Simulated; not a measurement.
**SnH₅NO₃: two torsions**

Aim: map the energy of H₅NO₃Sn, SMILES [NH2][Sn]([OH])([OH])[OH] over two coordinates, and find its wells, ridges and stiffness.

The runs use an electronic-structure code; RKS PBE-D4/def2-SVP.

## 1. Starting geometry

SMILES `[NH2][Sn]([OH])([OH])[OH]`, 10 atoms, charge 0, spin multiplicity 1.

Atoms are counted from 1 here; the program's logs count them from 0.

Bond lengths: N1–Sn2 2.051 Å, N1–H6 1.031 Å, N1–H7 1.030 Å, Sn2–O3 2.005 Å, Sn2–O4 2.006 Å, Sn2–O5 2.002 Å, O3–H8 0.979 Å, O4–H9 0.978 Å, O5–H10 0.977 Å. Angles: Sn2–N1–H6 108.1°, Sn2–N1–H7 109.2°, H6–N1–H7 106.3°, N1–Sn2–O3 116.0°, N1–Sn2–O4 112.4°, N1–Sn2–O5 103.5°, O3–Sn2–O4 101.5°, O3–Sn2–O5 112.3°, O4–Sn2–O5 111.5°, Sn2–O3–H8 107.3°, Sn2–O4–H9 108.4°, Sn2–O5–H10 109.3°.

As a file:

```
N    -1.3962    0.1583   -1.2422
Sn    0.1613   -0.0113    0.0813
O     1.2668   -1.6773   -0.0709
O    -0.4615   -0.1173    1.9855
O     1.2360    1.6459   -0.2483
H    -1.1115    0.8099   -1.9889
H    -1.5546   -0.7527   -1.6970
H     1.2039   -2.1473    0.7855
H    -1.2863    0.4010    2.0700
H     2.0252    1.6395    0.3280
```

This geometry comes from a loose relaxation at PBE in a small basis, which is not shown.

## 2. Relaxing the molecule

input.yaml

```yaml
crystal:
  periodic: [false, false, false]
  atoms:
    - { symbol: "N", position_ang: [-1.396209, 0.158322, -1.242195] }
    - { symbol: Sn, position_ang: [0.161253, -0.011258, 0.08125] }
    - { symbol: O, position_ang: [1.266831, -1.677313, -0.070865] }
    - { symbol: O, position_ang: [-0.461527, -0.117335, 1.985453] }
    - { symbol: O, position_ang: [1.236004, 1.64591, -0.248267] }
    - { symbol: H, position_ang: [-1.111503, 0.809876, -1.988923] }
    - { symbol: H, position_ang: [-1.55462, -0.752701, -1.69702] }
    - { symbol: H, position_ang: [1.203918, -2.147292, 0.78552] }
    - { symbol: H, position_ang: [-1.286277, 0.401014, 2.069957] }
    - { symbol: H, position_ang: [2.02523, 1.639477, 0.327991] }
basis:
  gaussian: { orbitals: def2-SVP }
hamiltonian:
  xc: pbe
  dispersion: d4
output:
  forces: true
relax:
  f_tol: 0.003
  max_steps: 120
```

The run is started by

```bash
> dft run input.yaml --threads 1 --pin off --max-ram 2560MiB --backend cpu --events-out ev --progress --plain --runs-dir out
```

Output, cut to the lines that bear on the results:

```text
Warning: RAYON_NUM_THREADS=1 ignored (pool sized by the plan → 1); use --threads N
[...]
Functional definition: PBE
[...]
1182 factors; their error is unknown
[...]
mean field -13530.64840706 eV, -497.2421575565 hartree, gradient 4.3e-5 eV, S^2 0.000000; 0 other end points of the search recorded, 0 dependent functions left out
[...]
reference -13530.64844897 eV, -497.2421590968 hartree; 29, 29 occupied and 78, 78 virtual orbitals, 1182 factors
relax step   1: F+E_penalty+E_count = -13530.84317709 eV  Δ(F+E_penalty+E_count) = +0.000e0 eV  max|allowed force component| = 2.370e-2 eV/Å  Δτ_max = 0.0000 Å  (27 SCF iters, accepted)
[...]
relax step   3: F+E_penalty+E_count = -13530.84354467 eV  Δ(F+E_penalty+E_count) = -2.396e-5 eV  max|allowed force component| = 3.951e-3 eV/Å  Δτ_max = 0.0042 Å  (24 SCF iters, accepted)
[...]
relax step   4: F+E_penalty+E_count = -13530.84355004 eV  Δ(F+E_penalty+E_count) = -5.372e-6 eV  max|allowed force component| = 1.920e-3 eV/Å  Δτ_max = 0.0025 Å  (22 SCF iters, accepted)
1182 factors; their error is unknown
mean field -13530.64877099 eV, -497.2421709307 hartree, gradient 2.3e-5 eV, S^2 0.000000; 1 other end points of the search recorded, 0 dependent functions left out
[...]
reference -13530.64881290 eV, -497.2421724708 hartree; 29, 29 occupied and 78, 78 virtual orbitals, 1182 factors
Total energy: -13530.84359195 eV, -497.2493304690 hartree
Atom 0 at    -1.397281     0.156556    -1.240912 Å, force    -0.001146    -0.000113     0.000254 eV/Å
Atom 1 at     0.159599    -0.011048     0.083140 Å, force     0.001920     0.000252     0.000550 eV/Å
Atom 2 at     1.267423    -1.675322    -0.070223 Å, force    -0.000005    -0.000040     0.001188 eV/Å
Atom 3 at    -0.468490    -0.123787     1.985133 Å, force    -0.000311     0.001222    -0.000498 eV/Å
Atom 4 at     1.242702     1.637939    -0.259500 Å, force    -0.000560    -0.001803     0.000130 eV/Å
Atom 5 at    -1.117230     0.815746    -1.982658 Å, force     0.000065     0.000144     0.000180 eV/Å
Atom 6 at    -1.546816    -0.752699    -1.702111 Å, force     0.000098     0.000085    -0.000505 eV/Å
Atom 7 at     1.206458    -2.144991     0.786530 Å, force    -0.000111     0.000885    -0.001352 eV/Å
Atom 8 at    -1.285704     0.405737     2.073869 Å, force     0.000253    -0.000631    -0.000150 eV/Å
Atom 9 at     2.022440     1.640570     0.329632 Å, force    -0.000203    -0.000001     0.000202 eV/Å
Dipole moment:    -0.138692    -0.035975    -0.007977 e Å
```

Run time: 15 s. Hardware: 1 thread of Arm Neoverse V2, shared host; peak memory 0.14 GiB.

Step by step:

```tsv
step	energy from step 1 (eV)	largest force component (eV/Å)
1	0.0000	0.0237
2	-0.0003	0.0082
3	-0.0004	0.0040
4	-0.0004	0.0019
```

Bond lengths before and after, largest changes first:

```tsv
bond	before (Å)	after (Å)	change (Å)
N1–Sn2	2.051	2.051	-0.000
Sn2–O3	2.005	2.005	-0.000
Sn2–O4	2.006	2.006	-0.000
N1–H7	1.030	1.030	-0.000
Sn2–O5	2.002	2.002	-0.000
O3–H8	0.979	0.979	+0.000
O5–H10	0.977	0.977	+0.000
O4–H9	0.978	0.978	+0.000
```

## 3. The grid

First coordinate, dihedral H6–N1–Sn2–O3: 10 values from −180 to 144 °, periodic. Second coordinate, dihedral N1–Sn2–O4–H9: 10 values from −180 to 144 °, periodic.

Nothing else is relaxed (all other coordinates rigid). Energies count from the relaxed molecule at the same level. Points are written as (first, second).

Below, 3 of the grid's runs; all are launched alike.

## 4. Grid point (36°, −108°)

input.yaml

```yaml
crystal:
  periodic: [false, false, false]
  atoms:
    - { symbol: "N", position_ang: [-1.397281, 0.156556, -1.240912] }
    - { symbol: Sn, position_ang: [0.159599, -0.011048, 0.08314] }
    - { symbol: O, position_ang: [1.210089, 1.663382, 0.419821] }
    - { symbol: O, position_ang: [1.58971, -1.253037, -0.577937] }
    - { symbol: O, position_ang: [-0.717734, -0.687073, 1.751359] }
    - { symbol: H, position_ang: [-1.11723, 0.815746, -1.982658] }
    - { symbol: H, position_ang: [-1.546816, -0.752699, -1.702111] }
    - { symbol: H, position_ang: [2.135118, 1.484507, 0.154008] }
    - { symbol: H, position_ang: [1.555661, -2.074813, -0.049132] }
    - { symbol: H, position_ang: [-0.043812, -0.791319, 2.451385] }
basis:
  gaussian: { orbitals: def2-SVP }
hamiltonian:
  xc: pbe
  dispersion: d4
output:
  forces: true
```

The run is started by

```bash
> dft run input.yaml --threads 1 --pin off --max-ram 2560MiB --backend cpu --events-out ev --progress --plain --runs-dir out
```

Output, cut to the lines that bear on the results:

```text
Warning: RAYON_NUM_THREADS=1 ignored (pool sized by the plan → 1); use --threads N
[...]
Functional definition: PBE
[...]
1182 factors; their error is unknown
[...]
mean field -13530.54262625 eV, -497.2382701835 hartree, gradient 2.8e-5 eV, S^2 0.000000; 0 other end points of the search recorded, 0 dependent functions left out
[...]
reference -13530.54266819 eV, -497.2382717246 hartree; 29, 29 occupied and 78, 78 virtual orbitals, 1182 factors
Total energy: -13530.73731640 eV, -497.2454249144 hartree
Atom 0 at    -1.397281     0.156556    -1.240912 Å, force     0.003975     0.276052     0.034224 eV/Å
Atom 1 at     0.159599    -0.011048     0.083140 Å, force    -0.101385     0.013906    -0.025809 eV/Å
Atom 2 at     1.210089     1.663382     0.419821 Å, force    -0.171668     0.114512     0.020587 eV/Å
Atom 3 at     1.589710    -1.253037    -0.577937 Å, force     0.139251    -0.237924     0.065378 eV/Å
Atom 4 at    -0.717734    -0.687073     1.751359 Å, force     0.100735    -0.052211    -0.042341 eV/Å
Atom 5 at    -1.117230     0.815746    -1.982658 Å, force    -0.045491    -0.028772    -0.019974 eV/Å
Atom 6 at    -1.546816    -0.752699    -1.702111 Å, force     0.077223    -0.014461     0.022447 eV/Å
Atom 7 at     2.135118     1.484507     0.154008 Å, force    -0.047445    -0.088994    -0.035408 eV/Å
Atom 8 at     1.555661    -2.074813    -0.049132 Å, force     0.049972    -0.044262    -0.045818 eV/Å
Atom 9 at    -0.043812    -0.791319     2.451385 Å, force    -0.005165     0.062153     0.026714 eV/Å
Dipole moment:     0.307413    -0.335056    -0.139411 e Å
```

It took 3 s on 1 thread of Arm Neoverse V2, shared host; peak memory 0.14 GiB.

That is 857 cm⁻¹ from the zero.

## 5. The run at (−108°, −36°)

input.yaml

```yaml
crystal:
  periodic: [false, false, false]
  atoms:
    - { symbol: "N", position_ang: [-1.397281, 0.156556, -1.240912] }
    - { symbol: Sn, position_ang: [0.159599, -0.011048, 0.08314] }
    - { symbol: O, position_ang: [1.167392, -1.743959, 0.038709] }
    - { symbol: O, position_ang: [-0.45609, 0.043536, 1.991733] }
    - { symbol: O, position_ang: [1.333391, 1.544345, -0.377984] }
    - { symbol: H, position_ang: [-1.11723, 0.815746, -1.982658] }
    - { symbol: H, position_ang: [-1.546816, -0.752699, -1.702111] }
    - { symbol: H, position_ang: [1.087296, -2.149561, 0.926067] }
    - { symbol: H, position_ang: [-1.204948, 0.668742, 2.058364] }
    - { symbol: H, position_ang: [2.117463, 1.541565, 0.205367] }
basis:
  gaussian: { orbitals: def2-SVP }
hamiltonian:
  xc: pbe
  dispersion: d4
output:
  forces: true
```

The run is started by

```bash
> dft run input.yaml --threads 1 --pin off --max-ram 2560MiB --backend cpu --events-out ev --progress --plain --runs-dir out
```

Output, cut to the lines that bear on the results:

```text
Warning: RAYON_NUM_THREADS=1 ignored (pool sized by the plan → 1); use --threads N
[...]
Functional definition: PBE
[...]
1182 factors; their error is unknown
[...]
mean field -13530.64740790 eV, -497.2421208380 hartree, gradient 4.2e-5 eV, S^2 0.000000; 0 other end points of the search recorded, 0 dependent functions left out
[...]
reference -13530.64744983 eV, -497.2421223790 hartree; 29, 29 occupied and 78, 78 virtual orbitals, 1182 factors
Total energy: -13530.84223134 eV, -497.2492804676 hartree
Atom 0 at    -1.397281     0.156556    -1.240912 Å, force    -0.004624    -0.002520    -0.002640 eV/Å
Atom 1 at     0.159599    -0.011048     0.083140 Å, force     0.000168    -0.013717    -0.003462 eV/Å
Atom 2 at     1.167392    -1.743959     0.038709 Å, force    -0.015913     0.012423    -0.000802 eV/Å
Atom 3 at    -0.456090     0.043536     1.991733 Å, force     0.014299     0.010828     0.002102 eV/Å
Atom 4 at     1.333391     1.544345    -0.377984 Å, force     0.008709     0.013067     0.005456 eV/Å
Atom 5 at    -1.117230     0.815746    -1.982658 Å, force     0.011615    -0.007489    -0.004654 eV/Å
Atom 6 at    -1.546816    -0.752699    -1.702111 Å, force    -0.007027    -0.001835     0.005108 eV/Å
Atom 7 at     1.087296    -2.149561     0.926067 Å, force    -0.003184    -0.001478    -0.002672 eV/Å
Atom 8 at    -1.204948     0.668742     2.058364 Å, force    -0.006684    -0.013255     0.000942 eV/Å
Atom 9 at     2.117463     1.541565     0.205367 Å, force     0.002642     0.003977     0.000622 eV/Å
Dipole moment:    -0.123426     0.005059    -0.006074 e Å
```

Run time: 2.8 s. Hardware: 1 thread of Arm Neoverse V2, shared host; peak memory 0.14 GiB.

Energy on the map's scale: 11 cm⁻¹.

## 6. Point (0°, 108°)

input.yaml

```yaml
crystal:
  periodic: [false, false, false]
  atoms:
    - { symbol: "N", position_ang: [-1.397281, 0.156556, -1.240912] }
    - { symbol: Sn, position_ang: [0.159599, -0.011048, 0.08314] }
    - { symbol: O, position_ang: [1.788441, 1.081451, -0.333895] }
    - { symbol: O, position_ang: [0.923724, -1.865479, 0.127634] }
    - { symbol: O, position_ang: [-0.658988, 0.512181, 1.834089] }
    - { symbol: H, position_ang: [-1.11723, 0.815746, -1.982658] }
    - { symbol: H, position_ang: [-1.546816, -0.752699, -1.702111] }
    - { symbol: H, position_ang: [2.535215, 0.458535, -0.446316] }
    - { symbol: H, position_ang: [1.79935, -1.850717, -0.307305] }
    - { symbol: H, position_ang: [0.021256, 0.469294, 2.534449] }
basis:
  gaussian: { orbitals: def2-SVP }
hamiltonian:
  xc: pbe
  dispersion: d4
output:
  forces: true
```

The run is started by

```bash
> dft run input.yaml --threads 1 --pin off --max-ram 2560MiB --backend cpu --events-out ev --progress --plain --runs-dir out
```

Output, cut to the lines that bear on the results:

```text
Warning: RAYON_NUM_THREADS=1 ignored (pool sized by the plan → 1); use --threads N
[...]
Functional definition: PBE
[...]
1182 factors; their error is unknown
[...]
mean field -13530.45841157 eV, -497.2351753512 hartree, gradient 5.9e-5 eV, S^2 0.000000; 0 other end points of the search recorded, 0 dependent functions left out
[...]
reference -13530.45845371 eV, -497.2351768997 hartree; 29, 29 occupied and 78, 78 virtual orbitals, 1182 factors
Total energy: -13530.65337414 eV, -497.2423400934 hartree
Atom 0 at    -1.397281     0.156556    -1.240912 Å, force     0.003043     0.143667    -0.029891 eV/Å
Atom 1 at     0.159599    -0.011048     0.083140 Å, force    -0.190496    -0.065196     0.125093 eV/Å
Atom 2 at     1.788441     1.081451    -0.333895 Å, force     0.129620     0.279749    -0.064232 eV/Å
Atom 3 at     0.923724    -1.865479     0.127634 Å, force    -0.037580    -0.301333     0.121071 eV/Å
Atom 4 at    -0.658988     0.512181     1.834089 Å, force     0.131229    -0.082127    -0.179860 eV/Å
Atom 5 at    -1.117230     0.815746    -1.982658 Å, force    -0.027390    -0.014268    -0.013791 eV/Å
Atom 6 at    -1.546816    -0.752699    -1.702111 Å, force     0.073276    -0.027478     0.020921 eV/Å
Atom 7 at     2.535215     0.458535    -0.446316 Å, force    -0.056849     0.065837     0.021038 eV/Å
Atom 8 at     1.799350    -1.850717    -0.307305 Å, force    -0.057777     0.004824     0.008750 eV/Å
Atom 9 at     0.021256     0.469294     2.534449 Å, force     0.032924    -0.003675    -0.009098 eV/Å
Dipole moment:     0.491604    -0.188575    -0.364953 e Å
```

Run time: 2.9 s. Hardware: 1 thread of Arm Neoverse V2, shared host; peak memory 0.14 GiB.

On the map this point reads 1534 cm⁻¹.

## 7. All points together

100 points were computed. Energies in cm⁻¹, from the relaxed molecule at the same level:

```tsv
dihedral N1–Sn2–O4–H9 (°) ↓, dihedral H6–N1–Sn2–O3 (°) →	−180	−144	−108	−72	−36	0	36	72	108	144
144	1518	1338	1149	1252	1437	1510	1456	1287	1196	1378
108	1399	1321	1230	1317	1444	1534	1579	1449	1253	1289
72	1097	996	1045	1250	1376	1425	1500	1447	1248	1151
36	865	574	605	964	1241	1308	1304	1256	1161	1076
0	790	318	140	494	937	1133	1081	957	939	995
−36	806	369	11	172	578	878	930	771	687	836
−72	817	538	196	195	431	696	851	751	603	727
−108	886	694	490	494	597	729	857	824	725	817
−144	1123	898	780	896	993	998	1001	970	970	1106
−180	1389	1137	981	1141	1308	1308	1222	1115	1125	1330
```

On the same grid, largest force on an atom (eV/Å):

| dihedral N1–Sn2–O4–H9 (°) ↓, dihedral H6–N1–Sn2–O3 (°) → | −180 | −144 | −108 | −72 | −36 | 0 | 36 | 72 | 108 | 144 |
| --- | --- | --- | --- | --- | --- | --- | --- | --- | --- | --- |
| 144 | 0.29 | 0.19 | 0.25 | 0.33 | 0.36 | 0.32 | 0.30 | 0.28 | 0.26 | 0.21 |
| 108 | 0.28 | 0.20 | 0.26 | 0.32 | 0.34 | 0.33 | 0.37 | 0.33 | 0.26 | 0.19 |
| 72 | 0.30 | 0.23 | 0.26 | 0.31 | 0.34 | 0.34 | 0.41 | 0.38 | 0.28 | 0.21 |
| 36 | 0.31 | 0.22 | 0.21 | 0.26 | 0.31 | 0.33 | 0.35 | 0.35 | 0.25 | 0.25 |
| 0 | 0.31 | 0.18 | 0.10 | 0.16 | 0.22 | 0.23 | 0.27 | 0.30 | 0.22 | 0.24 |
| −36 | 0.29 | 0.15 | 0.02 | 0.07 | 0.12 | 0.17 | 0.25 | 0.28 | 0.20 | 0.20 |
| −72 | 0.28 | 0.17 | 0.10 | 0.06 | 0.11 | 0.19 | 0.27 | 0.29 | 0.21 | 0.19 |
| −108 | 0.28 | 0.22 | 0.12 | 0.15 | 0.21 | 0.23 | 0.28 | 0.30 | 0.23 | 0.20 |
| −144 | 0.30 | 0.22 | 0.20 | 0.26 | 0.33 | 0.33 | 0.28 | 0.28 | 0.23 | 0.24 |
| −180 | 0.31 | 0.22 | 0.24 | 0.32 | 0.37 | 0.36 | 0.29 | 0.26 | 0.22 | 0.25 |

On the same grid, dipole moment (D):

```csv
"dihedral N1–Sn2–O4–H9 (°) ↓, dihedral H6–N1–Sn2–O3 (°) →",−180,−144,−108,−72,−36,0,36,72,108,144
144,1.30,1.50,1.96,2.40,2.71,2.84,2.73,2.43,1.99,1.53
108,0.96,1.33,1.99,2.56,2.94,3.08,2.94,2.55,1.97,1.31
72,0.82,1.11,1.84,2.50,2.94,3.15,3.06,2.69,2.10,1.38
36,0.99,0.92,1.55,2.22,2.73,3.02,3.05,2.79,2.29,1.64
0,1.30,0.84,1.11,1.75,2.32,2.72,2.89,2.81,2.46,1.93
−36,1.60,0.93,0.59,1.12,1.78,2.31,2.64,2.75,2.59,2.18
−72,1.86,1.19,0.45,0.57,1.31,1.96,2.41,2.65,2.64,2.36
−108,1.98,1.45,0.92,0.82,1.28,1.85,2.28,2.53,2.57,2.38
−144,1.91,1.59,1.39,1.44,1.72,2.06,2.32,2.43,2.40,2.21
−180,1.65,1.59,1.75,2.01,2.28,2.46,2.50,2.39,2.17,1.89
```

Energy (cm⁻¹) at eleven even steps along the easiest path on the interpolated surface, from its minimum near (−108°, −36°): 2, 57, 281, 540, 693, 797, 824, 782, 708, 636, 602.

## 8. Results

```
                       quantity                                                                  value
                   lowest point                                                 (−108°, −36°), 11 cm⁻¹
         highest computed point                                (36°, 108°), 1568 cm⁻¹ above the lowest
largest force on an atom (eV/Å)  0.02 at (−108°, −36°) to 0.41 at (36°, 72°); 0.02 at the lowest point
              dipole moment (D)   0.45 at (−108°, −72°) to 3.15 at (0°, 72°); 0.59 at the lowest point
        time for the whole task                                        11 min on 1 thread, shared host
```

What this shows: The lowest computed point is at (−108°, −36°), 11 cm⁻¹ from the relaxed molecule at the same level. A higher local minimum lies near (108°, −72°) (592 cm⁻¹ above the lowest at that grid point). The highest computed point, (36°, 108°), lies 1568 cm⁻¹ above the lowest. On the interpolated surface the easiest way out of the lowest well to the well at (108°, −72°) passes a barrier of about 820 cm⁻¹. Round the minimum the valley is somewhat tilted: raising dihedral H6–N1–Sn2–O3 shifts the best value of dihedral N1–Sn2–O4–H9 downwards (coupling k₁₂/√(k₁₁k₂₂) about 0.4).
